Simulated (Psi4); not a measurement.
**M06-L/def2-SVP (core potential) run of InCl2F (SMILES [F][In]([Cl])[Cl])**

Aim: the vertical singlet–triplet gap of InCl2F at M06-L/def2-SVP (core potential), from 2 runs. The job is set up through a Python script.

The results are computed with Psi4 1.11.

22 further runs of the same task are left out: 19 that didn't finish, 3 set aside as unsound or not needed.

### 1 The molecule

InCl2F: 4 atoms, total charge 0, spin state singlet. As SMILES, `[F][In]([Cl])[Cl]`. Geometry: relaxed at PBE0-D4/def2-TZVP.

Bond lengths: F1–In2 1.926 Å, In2–Cl3 2.285 Å, In2–Cl4 2.285 Å. Angles: F1–In2–Cl3 117.6°, F1–In2–Cl4 117.6°, Cl3–In2–Cl4 124.8°.

### 2 Energy and gradient at M06-L/def2-SVP (core potential)

File calc.py:

```python
import psi4

psi4.set_memory(2200000000)
psi4.set_num_threads(1)
psi4.set_output_file('psi4.out', False)

geom = psi4.geometry("""
0 1
F      0.230900     0.992100     1.678900
In     0.019100     0.009200     0.035600
Cl     1.200200    -1.933300    -0.195800
Cl    -1.394700     0.871700    -1.539000
symmetry c1
""")

psi4.set_options({
    'basis': 'def2-SVP',
    'puream': True,
    'e_convergence': 1e-09,
    'd_convergence': 1e-08,
    'scf_type': 'pk',
    'dft_radial_points': 99,
    'dft_spherical_points': 590,
})

e_tot, wfn = psi4.gradient('M06-L', molecule=geom, return_wfn=True)
psi4.oeprop(wfn, 'LOWDIN_CHARGES', 'QUADRUPOLE', 'MULLIKEN_CHARGES', title='M06-L')
print('gradient / Eh bohr^-1')
print(e_tot.np.round(6))
print(f'energy = {wfn.energy():.10f} Eh')
for k, v in sorted(psi4.core.scalar_variables().items()):
    print(f'{k:45s} {v:18.10f}')
```

Started as:

```sh
python calc.py
```

psi4.out, shortened:

```text
[...]
    !!!  WARNING: ECP capability is in beta. Please check occupations closely.  !!!
[...]
  Running in c1 symmetry.
[...]
  Nuclear repulsion =  299.904224814640884
[...]
  Multiplicity = 1
[...]
  Nalpha       = 32
  Nbeta        = 32
[...]
    Number of basis functions: 76
[...]
   @RKS iter   1: -1210.14006791943075   -9.94114e-01   7.65609e-03 ADIIS/DIIS
[...]
   @RKS iter  12: -1210.27214187569757   -2.72848e-12   9.45389e-09 DIIS
[...]
    Orbital Energies [Eh]
    ---------------------
    Doubly Occupied:
       1A   -101.151043     2A   -101.151032     3A    -24.464707
       4A     -9.420098     5A     -9.420089     6A     -7.130682
       7A     -7.130672     8A     -7.123788     9A     -7.123778
      10A     -7.123108    11A     -7.123098    12A     -4.661229
      13A     -3.085153    14A     -3.075609    15A     -3.072892
      16A     -1.089579    17A     -0.826292    18A     -0.820894
      19A     -0.789710    20A     -0.787238    21A     -0.780977
      22A     -0.754964    23A     -0.749074    24A     -0.437877
      25A     -0.368599    26A     -0.367416    27A     -0.346056
      28A     -0.331214    29A     -0.319913    30A     -0.311170
      31A     -0.310598    32A     -0.307097
[...]
  @RKS Final Energy: -1210.27214187569757
   => Energetics <=
    Nuclear Repulsion Energy =            299.9042248146408838
    One-Electron Energy =               -2343.2466274552107279
    Two-Electron Energy =                 917.0862289368767506
    DFT Exchange-Correlation Energy =     -84.0159681720045199
    Empirical Dispersion Energy =           0.0000000000000000
    VV10 Nonlocal Energy =                  0.0000000000000000
    Total Energy =                      -1210.2721418756975709
[...]
  -Total Gradient:
     Atom            X                  Y                   Z
    ------   -----------------  -----------------  -----------------
       1       -0.001497548750    -0.006950609845    -0.011621937660
       2        0.000088337684     0.000355479128     0.000619884527
       3       -0.006835633079     0.011516822604     0.001684953074
       4        0.008267975876    -0.004814757441     0.009496609241
[...]
 Multipole Moments:
 ------------------------------------------------------------------------------------
     Multipole            Electronic (a.u.)      Nuclear  (a.u.)        Total (a.u.)
 ------------------------------------------------------------------------------------
 L = 1.  Multiply by 2.5417464519 to convert [e a0] to [Debye]
 Dipole X            :          1.3993360           -1.4328123           -0.0334764
 Dipole Y            :          6.4949612           -6.6504950           -0.1555338
 Dipole Z            :         10.8632618          -11.1229823           -0.2597204
 Magnitude           :                                                    0.3045753
 L = 2.  Multiply by 1.3450342976 to convert [e a0^2] to [Debye ang]
 Quadrupole XX       :       -245.8721942          207.2722481          -38.5999460
 Quadrupole XY       :        210.2205863         -207.5578498            2.6627365
[...]
  Mulliken Charges: (a.u.)
   Center  Symbol    Alpha    Beta     Spin     Total
       1     F     4.72148  4.72148  0.00000 -0.44296
       2    IN     9.99071  9.99071  0.00000  1.01857
       3    CL     8.64390  8.64390  0.00000 -0.28780
       4    CL     8.64391  8.64391  0.00000 -0.28782
   Total alpha = 32.00000, Total beta = 32.00000, Total charge = -0.00000
  Lowdin Charges: (a.u.)
   Center  Symbol    Alpha    Beta     Spin     Total
       1     F     4.64893  4.64893  0.00000 -0.29786
       2    IN    10.32778 10.32778  0.00000  0.34444
[...]
```

On the terminal:

```text
gradient / Eh bohr^-1
[[-1.4980e-03 -6.9510e-03 -1.1622e-02]
 [ 8.8000e-05  3.5500e-04  6.2000e-04]
 [-6.8360e-03  1.1517e-02  1.6850e-03]
 [ 8.2680e-03 -4.8150e-03  9.4970e-03]]
energy = -1210.2721418757 Eh
CURRENT ENERGY                                  -1210.2721418757
CURRENT REFERENCE ENERGY                        -1210.2721418757
DD SOLVATION ENERGY                                 0.0000000000
DFT FUNCTIONAL TOTAL ENERGY                     -1210.2721418757
DFT TOTAL ENERGY                                -1210.2721418757
DFT VV10 ENERGY                                     0.0000000000
DFT XC ENERGY                                     -84.0159681720
GRID ELECTRONS ALPHA                               32.0000011752
GRID ELECTRONS BETA                                32.0000011752
GRID ELECTRONS TOTAL                               64.0000023503
NUCLEAR REPULSION ENERGY                          299.9042248146
ONE-ELECTRON ENERGY                             -2343.2466274552
PCM POLARIZATION ENERGY                             0.0000000000
PE ENERGY                                           0.0000000000
SCF ITERATION ENERGY                            -1210.2721418757
SCF ITERATIONS                                     12.0000000000
SCF TOTAL ENERGY                                -1210.2721418757
TWO-ELECTRON ENERGY                               917.0862289369
XC GRID RADIAL POINTS                              99.0000000000
XC GRID SPHERICAL POINTS                          590.0000000000
XC GRID TOTAL POINTS                           221547.0000000000
```

Wall time 11 s (1 thread of Intel Xeon 6975P-C (Granite Rapids), shared host); peak memory 1.1 GiB.

### 3 The triplet: the energy at UM06-L/def2-SVP (core potential)

File run.py:

```python
import psi4

psi4.set_memory(2200000000)
psi4.set_num_threads(1)
psi4.core.set_output_file('run.log', False)

m = psi4.geometry("""
0 3
F
In 1 1.926496
Cl 2 2.285137 1 117.59728
Cl 2 2.285192 1 117.59429 3 -179.99539
symmetry c1
""")

options = {'basis': 'def2-SVP', 'reference': 'uks', 'puream': True, 'e_convergence': 1e-09, 'd_convergence': 1e-08, 'scf_type': 'pk', 'dft_radial_points': 99, 'dft_spherical_points': 590, 'maxiter': 100}
psi4.set_options(options)

energy_value, wavefunction = psi4.energy("m06-l", return_wfn=True)
psi4.oeprop(wavefunction, "LOWDIN_CHARGES", "MULLIKEN_CHARGES", "WIBERG_LOWDIN_INDICES", title="M06-L")
print(f'm06-l energy: {energy_value:.10f} Eh')
```

Started as:

```sh
python run.py
```

run.log, shortened:

```text
[...]
    !!!  WARNING: ECP capability is in beta. Please check occupations closely.  !!!
[...]
  Running in c1 symmetry.
[...]
  Nuclear repulsion =  299.904196486732303
[...]
  Multiplicity = 3
[...]
  Nalpha       = 33
  Nbeta        = 31
[...]
    Number of basis functions: 76
[...]
   @UKS iter   1: -1209.92016513524391   -8.33107e-01   8.36742e-03 DIIS/ADIIS
[...]
   @UKS iter  94: -1210.09025396373931   -2.07592e-10   6.84734e-09 DIIS
[...]
   @S^2 Observed:                2.003311163E+00
[...]
  @UKS Final Energy: -1210.09025396373931
   => Energetics <=
    Nuclear Repulsion Energy =            299.9041964867323031
    One-Electron Energy =               -2343.5611813488685584
    Two-Electron Energy =                 917.5491610613298690
    DFT Exchange-Correlation Energy =     -83.9824301629329852
    Empirical Dispersion Energy =           0.0000000000000000
    VV10 Nonlocal Energy =                  0.0000000000000000
    Total Energy =                      -1210.0902539637393147
[...]
 Multipole Moments:
 ------------------------------------------------------------------------------------
     Multipole            Electronic (a.u.)      Nuclear  (a.u.)        Total (a.u.)
 ------------------------------------------------------------------------------------
 L = 1.  Multiply by 2.5417464519 to convert [e a0] to [Debye]
 Dipole X            :          0.0017724           -0.0018540           -0.0000816
 Dipole Y            :         -0.0011063            0.0011830            0.0000768
 Dipole Z            :        -12.4360527           13.0385119            0.6024592
 Magnitude           :                                                    0.6024592
[...]
  Mulliken Charges: (a.u.)
   Center  Symbol    Alpha    Beta     Spin     Total
       1     F     4.82438  4.55127  0.27311 -0.37565
       2    IN    10.50091  9.86448  0.63643  0.63460
       3    CL     8.83734  8.29215  0.54519 -0.12949
       4    CL     8.83736  8.29210  0.54527 -0.12946
   Total alpha = 33.00000, Total beta = 31.00000, Total charge =  0.00000
  Lowdin Charges: (a.u.)
   Center  Symbol    Alpha    Beta     Spin     Total
       1     F     4.76278  4.46916  0.29362 -0.23194
       2    IN    10.80324 10.22757  0.57567 -0.03080
[...]
```

The script printed:

```text
m06-l energy: -1210.0902539637 Eh
```

It took 64 s on 1 thread of Intel Xeon 6975P-C (Granite Rapids), shared host; peak memory 1.1 GiB.

### 4 What came out

At M06-L/def2-SVP (core potential):

| quantity | value |
| --- | --- |
| singlet: total energy | -1210.27214 Eh |
| singlet: dipole moment | 0.77 D |
| singlet: HOMO energy | -8.36 eV |
| singlet: LUMO energy | -3.56 eV |
| singlet: HOMO–LUMO gap | 4.79 eV |
| singlet: largest force on an atom | 0.701 eV/Å |
| triplet: total energy | -1210.09025 Eh |
| triplet: dipole moment | 1.53 D |
| triplet: HOMO energy (highest over α and β) | -3.58 eV |
| triplet: ⟨S²⟩ | 2.003 |
| vertical energy of the triplet above the singlet | 4.949 eV |

What this shows: At this shape the triplet lies 4.95 eV (114 kcal/mol) above the singlet. The largest force (singlet) is 0.70 eV/Å: the shape isn't a stationary point for this species at this level. Mulliken charges (triplet) run from -0.38 on F1 to +0.63 on In2.
